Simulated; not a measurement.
# C3H10Si: molecular dynamics

The plan is to follow the molecule's vibrations and see whether its bonds hold. The start is relaxed first. Runs: 166 steps of 0.5 fs under a Langevin thermostat at 300 K; 166 steps of 0.25 fs at constant energy, with velocities drawn for 1500 K; 40 steps of 2 fs under a Langevin thermostat at 300 K. SMILES of the start: C[SiH](C)C.

Method: RKS PBE-D4/6-31G.

## (1) The starting structure

Bond lengths: Si1–C2 1.870 Å, C2–H3 1.110 Å, C2–H4 1.110 Å, C2–H5 1.110 Å, Si1–C6 1.870 Å, C6–H7 1.110 Å, C6–H8 1.110 Å, C6–H9 1.110 Å, Si1–C10 1.869 Å, C10–H11 1.110 Å, C10–H12 1.110 Å, C10–H13 1.110 Å, Si1–H14 1.459 Å. Angles (14 of 24 angles, heavy atoms first): C2–Si1–C6 109.4°, C2–Si1–C10 109.5°, C6–Si1–C10 109.5°, Si1–C2–H3 109.5°, Si1–C2–H4 109.5°, Si1–C2–H5 109.5°, C2–Si1–H14 109.5°, C6–Si1–H14 109.5°, C10–Si1–H14 109.5°, Si1–C6–H7 109.5°, Si1–C6–H8 109.5°, Si1–C6–H9 109.5°, Si1–C10–H11 109.5°, Si1–C10–H12 109.5°.

Structure file:

```xyz
14

Si    0.0000    0.0000    0.0000
C     0.0000    0.0000    1.8700
H    -0.9996   -0.3092    2.2405
H     0.7676   -0.7111    2.2405
H     0.2320    1.0203    2.2405
C     1.7634    0.0000   -0.6227
H     2.1111   -1.0463   -0.7509
H     1.8119    0.5276   -1.5981
H     2.4154    0.5187    0.1108
C    -0.8808    1.5259   -0.6227
H    -1.9334    1.2723   -0.8671
H    -0.8624    2.3106    0.1622
H    -0.3704    1.9025   -1.5336
H    -0.6877   -1.1914   -0.4862
```

## (2) Preparing the start

input.yaml reads:

```yaml
crystal:
  periodic: [false, false, false]
  atoms:
    - { symbol: Si, position_ang: [0.0, 0.0, 0.0] }
    - { symbol: C, position_ang: [0.0, 0.0, 1.87] }
    - { symbol: H, position_ang: [-0.9996, -0.3092, 2.2405] }
    - { symbol: H, position_ang: [0.7676, -0.7111, 2.2405] }
    - { symbol: H, position_ang: [0.232, 1.0203, 2.2405] }
    - { symbol: C, position_ang: [1.7634, 0.0, -0.6227] }
    - { symbol: H, position_ang: [2.1111, -1.0463, -0.7509] }
    - { symbol: H, position_ang: [1.8119, 0.5276, -1.5981] }
    - { symbol: H, position_ang: [2.4154, 0.5187, 0.1108] }
    - { symbol: C, position_ang: [-0.8808, 1.5259, -0.6227] }
    - { symbol: H, position_ang: [-1.9334, 1.2723, -0.8671] }
    - { symbol: H, position_ang: [-0.8624, 2.3106, 0.1622] }
    - { symbol: H, position_ang: [-0.3704, 1.9025, -1.5336] }
    - { symbol: H, position_ang: [-0.6877, -1.1914, -0.4862] }
basis:
  gaussian: { orbitals: "6-31G" }
hamiltonian:
  xc: pbe
  dispersion: d4
relax:
  f_tol: 0.02
  max_steps: 40
```

Launch:

```
$ dft run input.yaml --threads 1 --pin off --max-ram 2048MiB --backend cpu --events-out ev --progress --plain --runs-dir out
```

Output, shortened:

```text
Warning: RAYON_NUM_THREADS=1 ignored (pool sized by the plan → 1); use --threads N
[...]
Functional definition: PBE
[...]
901 factors; integrals over basis functions are off by at most 1.7e-4 eV
[...]
mean field -11141.49607711 eV, -409.4424288567 hartree, gradient 3.7e-6 eV, S^2 0.000000; 0 other end points of the search recorded, 0 dependent functions left out
[...]
reference -11141.49610370 eV, -409.4424298336 hartree; 21, 21 occupied and 39, 39 virtual orbitals, 901 factors
relax step   1: F+E_penalty+E_count = -11141.75664640 eV  Δ(F+E_penalty+E_count) = +0.000e0 eV  max|allowed force component| = 9.608e-1 eV/Å  Δτ_max = 0.0000 Å  (24 SCF iters, accepted)
[...]
relax step   3: F+E_penalty+E_count = -11141.96222254 eV  Δ(F+E_penalty+E_count) = -3.436e-2 eV  max|allowed force component| = 2.896e-1 eV/Å  Δτ_max = 0.1153 Å  (21 SCF iters, accepted)
[...]
relax step   5: F+E_penalty+E_count = -11141.92306106 eV  Δ(F+E_penalty+E_count) = +6.683e-2 eV  max|allowed force component| = 9.403e-1 eV/Å  Δτ_max = 0.1952 Å  (23 SCF iters, rejected (line search))
[...]
relax step   7: F+E_penalty+E_count = -11141.99905904 eV  Δ(F+E_penalty+E_count) = -2.371e-3 eV  max|allowed force component| = 1.403e-1 eV/Å  Δτ_max = 0.0975 Å  (21 SCF iters, accepted)
[...]
relax step   9: F+E_penalty+E_count = -11142.00155013 eV  Δ(F+E_penalty+E_count) = -2.491e-3 eV  max|allowed force component| = 2.106e-2 eV/Å  Δτ_max = 0.0195 Å  (23 SCF iters, accepted)
[...]
reference -11141.74840814 eV, -409.4517018507 hartree; 21, 21 occupied and 39, 39 virtual orbitals, 901 factors
Total energy: -11142.00184335 eV, -409.4610154230 hartree
Atom 0 at     0.025332     0.015415    -0.032061 Å, force     0.000332    -0.000040     0.000167 eV/Å
Atom 1 at    -0.072527    -0.136149     1.880998 Å, force    -0.000064    -0.000204    -0.000040 eV/Å
Atom 2 at    -1.121715    -0.197312     2.216177 Å, force    -0.000278     0.000056    -0.000252 eV/Å
Atom 3 at     0.454770    -1.040019     2.230101 Å, force    -0.000609    -0.000727    -0.000568 eV/Å
Atom 4 at     0.392654     0.741998     2.361512 Å, force     0.000075    -0.000647     0.000208 eV/Å
Atom 5 at     1.858778     0.079540    -0.603506 Å, force     0.000080     0.000086    -0.000052 eV/Å
Atom 6 at     2.397189    -0.832326    -0.294433 Å, force     0.000524     0.000765     0.001125 eV/Å
Atom 7 at     1.923538     0.163194    -1.701576 Å, force     0.000491    -0.000787    -0.000074 eV/Å
Atom 8 at     2.371922     0.950394    -0.160103 Å, force    -0.000622     0.001080    -0.000459 eV/Å
Atom 9 at    -0.914916     1.582497    -0.625659 Å, force    -0.000006     0.000323    -0.000232 eV/Å
Atom 10 at    -1.978428     1.533996    -0.336742 Å, force     0.000297     0.000885     0.001634 eV/Å
Atom 11 at    -0.476094     2.489938    -0.175842 Å, force     0.001222     0.000159    -0.001188 eV/Å
Atom 12 at    -0.859418     1.680031    -1.723089 Å, force    -0.001379    -0.000787    -0.000177 eV/Å
Atom 13 at    -0.633985    -1.211296    -0.652578 Å, force    -0.000063    -0.000161    -0.000094 eV/Å
Dipole moment:     0.057314     0.106741     0.054111 e Å
```

Wall time 27 s (1 thread of Arm Neoverse V2, shared host); peak memory 0.12 GiB.

Step by step:

```tsv
step	energy from step 1 (eV)	largest force component (eV/Å)
1	0.0000	0.9608
2	-0.1712	0.5522
3	-0.2056	0.2896
4	-0.2332	0.0198
5x	-0.1664	0.9403
6	-0.2400	0.0700
7	-0.2424	0.1403
8x	-0.2404	0.2754
9	-0.2449	0.0211
10	-0.2452	0.0016
```

Step 1 is the start. 2 steps were tried and not accepted (5, 8; marked x where the table lists them).

After: Bond lengths: Si1–C2 1.922 Å, C2–H3 1.103 Å, C2–H4 1.103 Å, C2–H5 1.104 Å, Si1–C6 1.922 Å, C6–H7 1.103 Å, C6–H8 1.103 Å, C6–H9 1.104 Å, Si1–C10 1.922 Å, C10–H11 1.103 Å, C10–H12 1.104 Å, C10–H13 1.103 Å, Si1–H14 1.525 Å. Angles (14 of 24 angles, heavy atoms first): C2–Si1–C6 110.3°, C2–Si1–C10 110.3°, C6–Si1–C10 110.4°, Si1–C2–H3 110.8°, Si1–C2–H4 110.8°, Si1–C2–H5 110.4°, C2–Si1–H14 108.6°, C6–Si1–H14 108.6°, C10–Si1–H14 108.6°, Si1–C6–H7 110.8°, Si1–C6–H8 110.8°, Si1–C6–H9 110.5°, Si1–C10–H11 110.8°, Si1–C10–H12 110.5°.

## (3) Run 1

166 steps of 0.5 fs under a Langevin thermostat at 300 K, from the relaxed start.

input.yaml reads:

```yaml
crystal:
  periodic: [false, false, false]
  atoms:
    - { symbol: Si, position_ang: [0.025332, 0.015415, -0.032061] }
    - { symbol: C, position_ang: [-0.072527, -0.136149, 1.880998] }
    - { symbol: H, position_ang: [-1.121715, -0.197312, 2.216177] }
    - { symbol: H, position_ang: [0.45477, -1.040019, 2.230101] }
    - { symbol: H, position_ang: [0.392654, 0.741998, 2.361512] }
    - { symbol: C, position_ang: [1.858778, 0.07954, -0.603506] }
    - { symbol: H, position_ang: [2.397189, -0.832326, -0.294433] }
    - { symbol: H, position_ang: [1.923538, 0.163194, -1.701576] }
    - { symbol: H, position_ang: [2.371922, 0.950394, -0.160103] }
    - { symbol: C, position_ang: [-0.914916, 1.582497, -0.625659] }
    - { symbol: H, position_ang: [-1.978428, 1.533996, -0.336742] }
    - { symbol: H, position_ang: [-0.476094, 2.489938, -0.175842] }
    - { symbol: H, position_ang: [-0.859418, 1.680031, -1.723089] }
    - { symbol: H, position_ang: [-0.633985, -1.211296, -0.652578] }
basis:
  gaussian: { orbitals: "6-31G" }
hamiltonian:
  xc: pbe
  dispersion: d4
md:
  timestep: 0.5
  n_steps: 166
  ensemble: nvt_langevin
  temperature: 300.0
  initial_velocities: maxwell_boltzmann
  seed: 354124
  friction: 0.005
```

Launch:

```
$ dft run input.yaml --threads 1 --pin off --max-ram 2048MiB --backend cpu --events-out ev --progress --plain --runs-dir out
```

Output, shortened:

```text
Warning: RAYON_NUM_THREADS=1 ignored (pool sized by the plan → 1); use --threads N
[...]
Functional definition: PBE
[...]
899 factors; integrals over basis functions are off by at most 1.7e-4 eV
[...]
mean field -11141.74838176 eV, -409.4517008813 hartree, gradient 7.4e-6 eV, S^2 0.000000; 0 other end points of the search recorded, 0 dependent functions left out
[...]
reference -11141.74840847 eV, -409.4517018629 hartree; 21, 21 occupied and 39, 39 virtual orbitals, 899 factors
md step     0: t =     0.00 fs  T =   278.6 K  F+E_penalty+E_count = -11142.00181696 eV  E_kin = 0.504114 eV  (23 SCF iters)
[...]
md step    20: t =    10.00 fs  T =   178.4 K  F+E_penalty+E_count = -11141.78705309 eV  E_kin = 0.322816 eV  (22 SCF iters)
[...]
md step    40: t =    20.00 fs  T =   177.1 K  F+E_penalty+E_count = -11141.79974716 eV  E_kin = 0.320523 eV  (22 SCF iters, 3 dispersion substeps)
[...]
md step    60: t =    30.00 fs  T =   114.3 K  F+E_penalty+E_count = -11141.65182498 eV  E_kin = 0.206886 eV  (24 SCF iters, 3 dispersion substeps)
[...]
md step    80: t =    40.00 fs  T =   121.2 K  F+E_penalty+E_count = -11141.65700827 eV  E_kin = 0.219317 eV  (22 SCF iters, 3 dispersion substeps)
md step    81: t =    40.50 fs  T =   120.6 K  F+E_penalty+E_count = -11141.65783557 eV  E_kin = 0.218226 eV  (22 SCF iters, 3 dispersion substeps)
```

## (4) More of the same log: dynamics from the start

Output, continued, shortened:

```text
md step    82: t =    41.00 fs  T =   121.2 K  F+E_penalty+E_count = -11141.66367402 eV  E_kin = 0.219253 eV  (23 SCF iters, 3 dispersion substeps)
[...]
md step   103: t =    51.50 fs  T =   123.7 K  F+E_penalty+E_count = -11141.67612371 eV  E_kin = 0.223820 eV  (22 SCF iters, 3 dispersion substeps)
[...]
md step   124: t =    62.00 fs  T =   104.6 K  F+E_penalty+E_count = -11141.60485624 eV  E_kin = 0.189339 eV  (22 SCF iters, 3 dispersion substeps)
[...]
md step   145: t =    72.50 fs  T =   151.4 K  F+E_penalty+E_count = -11141.62427005 eV  E_kin = 0.274068 eV  (23 SCF iters)
[...]
md step   165: t =    82.50 fs  T =   117.7 K  F+E_penalty+E_count = -11141.53665426 eV  E_kin = 0.213046 eV  (23 SCF iters)
[...]
md step   166: t =    83.00 fs  T =   115.2 K  F+E_penalty+E_count = -11141.52701341 eV  E_kin = 0.208415 eV  (25 SCF iters)
[...]
Atom 4 at     0.387767     0.413836     2.416583 Å, force    -0.428901    -1.446648    -0.993562 eV/Å
Atom 5 at     1.900949     0.052853    -0.466762 Å, force     1.551695     0.136037     0.253880 eV/Å
Atom 6 at     2.504315    -0.338120     0.407518 Å, force    -0.591576     0.426795    -0.509416 eV/Å
Atom 7 at     2.209091    -0.562455    -1.311231 Å, force     0.099732    -0.240960    -0.505571 eV/Å
Atom 8 at     2.243054     1.098630    -0.694861 Å, force    -0.238546    -0.539427     0.255559 eV/Å
Atom 9 at    -0.757922     1.616330    -0.743099 Å, force    -0.633498    -2.179055    -2.318649 eV/Å
Atom 10 at    -1.663570     1.870858    -0.238016 Å, force    -0.774889     0.400598     0.862363 eV/Å
Atom 11 at    -0.021834     2.374438    -0.734535 Å, force     0.858465     1.400879     0.067868 eV/Å
Atom 12 at    -1.093260     1.423128    -1.835010 Å, force     0.589150     0.428689     1.185652 eV/Å
Atom 13 at    -0.711601    -1.195004    -0.733706 Å, force     0.176953    -0.137418    -0.439654 eV/Å
Dipole moment:     0.095500     0.094650    -0.038191 e Å
```

Wall time 6.9 min (1 thread of Arm Neoverse V2, shared host); peak memory 0.12 GiB.

## (5) The trajectory

One step in 7; energies are changes from step 0:

```tsv
time (fs)	T (K)	potential energy change (meV/atom)
0.0	279	0.0
3.5	186	12.2
7.0	158	17.2
10.5	187	14.0
14.0	139	19.0
17.5	182	14.6
21.0	217	11.2
24.5	159	19.3
28.0	140	22.1
31.5	144	21.1
35.0	153	21.1
38.5	134	22.8
42.0	128	22.3
45.5	143	20.1
49.0	154	19.6
52.5	133	22.9
56.0	156	20.4
59.5	157	22.5
63.0	138	25.9
66.5	142	27.2
70.0	197	19.8
73.5	181	23.0
77.0	142	28.0
80.5	197	22.5
83.0	115	33.9
```

time (fs), T (K) and a bar:
```
      0.0        279 ##############################
      3.5        186 ##############
      7.0        158 #########
     11.0        196 ################
     14.5        149 ########
     18.0        185 ##############
     21.5        230 ######################
     25.5        165 ##########
     29.0        115 ##
     32.5        171 ############
     36.0        155 #########
     39.5        115 ##
     43.5        149 ########
     47.0        163 ##########
     50.5        129 ####
     54.0        152 ########
     57.5        160 ##########
     61.5        104 
     65.0        156 #########
     68.5        198 ################
     72.0        141 ######
     76.0        177 #############
     79.5        181 #############
     83.0        115 ##
```

## (6) Positions and forces

Positions (Å) and forces (eV/Å):

```xyz
14
time_fs=12.0 T=170 dE=0.2180
Si    0.015    0.041   -0.049    0.070   -0.419    0.274
C    -0.093   -0.157    1.821   -0.030   -0.308    0.487
H    -1.118   -0.021    2.214    0.070   -0.204   -0.090
H     0.303   -1.160    2.102   -0.189    0.399    0.122
H     0.526    0.624    2.273    0.282    0.117    0.351
C     1.916    0.028   -0.537   -0.481    0.220   -0.856
H     2.534   -0.768   -0.069   -0.446    0.185   -0.050
H     1.941   -0.097   -1.648    0.242   -0.080    0.377
H     2.378    1.014   -0.332   -0.081   -0.123    0.149
C    -0.944    1.595   -0.610    1.120    0.911    0.421
H    -1.988    1.669   -0.299   -0.158   -0.210    0.275
H    -0.403    2.543   -0.332   -0.375   -0.554    0.125
H    -0.907    1.578   -1.679   -0.230    0.074   -1.352
H    -0.740   -1.158   -0.618    0.207   -0.006   -0.231
14
time_fs=23.5 T=185 dE=0.2059
Si    0.021    0.049   -0.064    0.366    0.117   -0.724
C    -0.101   -0.173    1.825   -0.476   -1.033    0.255
H    -1.126   -0.001    2.202    0.117    0.320   -0.032
H     0.102   -1.235    2.088    0.105    0.150   -0.184
H     0.626    0.414    2.385    0.141    0.470    0.133
C     1.909    0.005   -0.527   -0.048   -0.481    0.044
H     2.395   -0.700    0.195   -0.060    0.345   -0.327
H     2.178   -0.330   -1.564   -0.393    0.286    0.572
H     2.296    1.019   -0.353    0.330    0.088   -0.031
C    -0.933    1.629   -0.646    0.637    0.410    2.539
H    -1.890    1.591   -0.096   -0.156    0.079   -0.107
H    -0.433    2.588   -0.324   -0.212   -0.680   -0.385
H    -1.133    1.623   -1.677   -0.224    0.089   -1.871
H    -0.649   -1.105   -0.788   -0.127   -0.160    0.117
14
time_fs=35.5 T=155 dE=0.2931
Si    0.053    0.044   -0.114   -1.235    0.290    0.488
C    -0.122   -0.210    1.844   -0.306    0.370   -0.723
H    -1.111    0.153    2.199    0.119   -0.373   -0.154
H     0.005   -1.294    2.055    0.001    0.420    0.178
H     0.620    0.412    2.371    0.223   -0.241    0.029
C     1.900    0.020   -0.474    1.009   -0.933   -0.179
H     2.300   -0.591    0.374    0.169    0.194   -0.393
H     2.227   -0.493   -1.426   -0.394    0.529    0.632
H     2.371    1.011   -0.406    0.000    0.120   -0.097
C    -0.935    1.640   -0.669    1.215    0.208    2.321
H    -1.845    1.674   -0.052   -0.093    0.114    0.198
H    -0.318    2.555   -0.448   -0.431   -0.495   -0.112
H    -1.248    1.672   -1.666   -0.338   -0.129   -2.106
H    -0.645   -1.152   -0.744    0.061   -0.073   -0.082
14
time_fs=47.5 T=163 dE=0.2544
Si    0.029    0.033   -0.138    0.114   -0.761    1.349
C    -0.147   -0.228    1.796    0.367    0.406    0.049
H    -1.136    0.135    2.154    0.361   -0.107    0.047
H    -0.009   -1.281    2.098   -0.186   -0.035   -0.207
H     0.690    0.324    2.307   -0.654   -0.029   -0.226
C     1.949    0.028   -0.421    0.145   -0.772   -1.233
H     2.462   -0.481    0.432   -0.288    0.171   -0.421
H     2.176   -0.546   -1.391   -0.071    0.619    1.139
H     2.370    1.040   -0.535   -0.017    0.069    0.058
C    -0.916    1.604   -0.664    0.700    0.349    0.367
H    -1.806    1.834   -0.071   -0.201   -0.250    0.174
H    -0.246    2.472   -0.586    0.132    0.171    0.103
H    -1.179    1.524   -1.700   -0.464   -0.037   -1.062
H    -0.587   -1.217   -0.775    0.061    0.208   -0.137
14
time_fs=59.5 T=157 dE=0.3155
Si    0.010   -0.006   -0.115    0.832    0.180   -1.345
C    -0.160   -0.266    1.718    0.286    0.380    1.702
H    -1.116    0.043    2.179   -0.130   -0.124   -0.287
H    -0.020   -1.351    1.940    0.272    0.531    0.252
H     0.618    0.409    2.235   -0.637   -1.145   -0.493
C     1.953    0.034   -0.429    0.133   -0.275   -0.214
H     2.521   -0.373    0.455   -0.437    0.294   -0.502
H     2.259   -0.569   -1.330   -0.290    0.398    0.549
H     2.265    1.085   -0.605    0.087   -0.189    0.093
C    -0.868    1.609   -0.703   -0.244   -1.097   -0.624
H    -1.747    1.785   -0.090   -0.365    0.250    0.466
H    -0.181    2.437   -0.647    0.363    0.778   -0.005
H    -1.249    1.483   -1.740    0.341    0.135    0.183
H    -0.500   -1.147   -0.984   -0.211   -0.117    0.226
14
time_fs=71.0 T=161 dE=0.3465
Si    0.034   -0.031   -0.129   -0.229    0.578   -0.957
C    -0.180   -0.315    1.729    1.039   -0.017    1.119
H    -1.217   -0.084    2.039    0.325    0.077    0.305
H     0.083   -1.357    2.060   -0.372    0.404   -0.430
H     0.621    0.317    2.266   -1.306   -0.338   -0.457
C     1.912    0.054   -0.455    0.773   -0.434    0.707
H     2.401   -0.363    0.489   -0.168    0.386   -1.026
H     2.191   -0.581   -1.314    0.137    0.057    0.094
H     2.300    1.082   -0.632   -0.236   -0.323    0.114
C    -0.815    1.622   -0.744   -0.638   -1.425   -0.785
H    -1.643    1.857   -0.086   -0.894   -0.059    0.204
H    -0.213    2.494   -0.707    1.370    1.034    0.076
H    -1.169    1.525   -1.812    0.101   -0.066    0.861
H    -0.599   -1.178   -0.937    0.097    0.125    0.176
14
time_fs=83.0 T=115 dE=0.4748
Si    0.056   -0.026   -0.156   -1.147   -0.011    1.646
C    -0.194   -0.363    1.761    0.430    1.040    0.985
H    -1.235   -0.209    2.107   -0.158   -0.052   -0.387
H     0.046   -1.431    2.025    0.266    0.773   -0.102
H     0.388    0.414    2.417   -0.429   -1.447   -0.994
C     1.901    0.053   -0.467    1.552    0.136    0.254
H     2.504   -0.338    0.407   -0.592    0.427   -0.509
H     2.209   -0.562   -1.311    0.100   -0.241   -0.506
H     2.243    1.099   -0.695   -0.238   -0.539    0.256
C    -0.758    1.616   -0.743   -0.633   -2.179   -2.319
H    -1.664    1.871   -0.238   -0.775    0.401    0.862
H    -0.022    2.374   -0.735    0.859    1.401    0.068
H    -1.093    1.423   -1.835    0.589    0.429    1.186
H    -0.712   -1.195   -0.734    0.177   -0.137   -0.440
```

Reading of run 1. Against a set 300 K the second half averages 154 K with a spread of 24 K; 23 meV/atom has gone into potential energy, and a thermostat that acts over some 200 fs has not made it up in 83 fs. The bonds all hold.

## (7) Run 2

166 steps of 0.25 fs at constant energy, with velocities drawn for 1500 K, starting from the last frame of an earlier run, with new velocities. H is given a mass of 2.014 u.

input.yaml reads:

```yaml
crystal:
  periodic: [false, false, false]
  atoms:
    - { symbol: Si, position_ang: [0.055486, -0.026414, -0.156167] }
    - { symbol: C, position_ang: [-0.194419, -0.3632, 1.761029] }
    - { symbol: H, position_ang: [-1.235092, -0.209242, 2.107507] }
    - { symbol: H, position_ang: [0.045981, -1.430551, 2.025039] }
    - { symbol: H, position_ang: [0.387767, 0.413836, 2.416583] }
    - { symbol: C, position_ang: [1.900949, 0.052853, -0.466762] }
    - { symbol: H, position_ang: [2.504315, -0.33812, 0.407518] }
    - { symbol: H, position_ang: [2.209091, -0.562455, -1.311231] }
    - { symbol: H, position_ang: [2.243054, 1.09863, -0.694861] }
    - { symbol: C, position_ang: [-0.757922, 1.61633, -0.743099] }
    - { symbol: H, position_ang: [-1.66357, 1.870858, -0.238016] }
    - { symbol: H, position_ang: [-0.021834, 2.374438, -0.734535] }
    - { symbol: H, position_ang: [-1.09326, 1.423128, -1.83501] }
    - { symbol: H, position_ang: [-0.711601, -1.195004, -0.733706] }
basis:
  gaussian: { orbitals: "6-31G" }
hamiltonian:
  xc: pbe
  dispersion: d4
md:
  timestep: 0.25
  n_steps: 166
  ensemble: nve
  temperature: 1500.0
  initial_velocities: maxwell_boltzmann
  seed: 589597
  masses: [{ species: H, mass: 2.014 }]
```

Launch:

```
$ dft run input.yaml --threads 1 --pin off --max-ram 2048MiB --backend cpu --events-out ev --progress --plain --runs-dir out
```

Output, shortened:

```text
Warning: RAYON_NUM_THREADS=1 ignored (pool sized by the plan → 1); use --threads N
[...]
Functional definition: PBE
[...]
900 factors; integrals over basis functions are off by at most 1.8e-4 eV
[...]
mean field -11141.27376999 eV, -409.4342592207 hartree, gradient 5.7e-6 eV, S^2 0.000000; 0 other end points of the search recorded, 0 dependent functions left out
[...]
reference -11141.27379700 eV, -409.4342602132 hartree; 21, 21 occupied and 39, 39 virtual orbitals, 900 factors
md step     0: t =     0.00 fs  T =  1500.0 K  F+E_penalty+E_count = -11141.52702385 eV  E_kin = 2.326680 eV  conserved = -11139.20034387 eV  (23 SCF iters)
[...]
md step    20: t =     5.00 fs  T =   959.2 K  F+E_penalty+E_count = -11140.68710549 eV  E_kin = 1.487834 eV  conserved = -11139.19927175 eV  (24 SCF iters)
[...]
md step    40: t =    10.00 fs  T =   670.8 K  F+E_penalty+E_count = -11140.23988913 eV  E_kin = 1.040449 eV  conserved = -11139.19943966 eV  (26 SCF iters)
[...]
md step    60: t =    15.00 fs  T =   885.5 K  F+E_penalty+E_count = -11140.57371951 eV  E_kin = 1.373527 eV  conserved = -11139.20019230 eV  (24 SCF iters)
[...]
md step    80: t =    20.00 fs  T =   793.0 K  F+E_penalty+E_count = -11140.42942449 eV  E_kin = 1.230089 eV  conserved = -11139.19933590 eV  (24 SCF iters)
md step    81: t =    20.25 fs  T =   807.6 K  F+E_penalty+E_count = -11140.45210993 eV  E_kin = 1.252706 eV  conserved = -11139.19940396 eV  (24 SCF iters)
md step    82: t =    20.50 fs  T =   822.6 K  F+E_penalty+E_count = -11140.47536056 eV  E_kin = 1.275899 eV  conserved = -11139.19946196 eV  (23 SCF iters)
```

(Continued in part 2 of 2.)
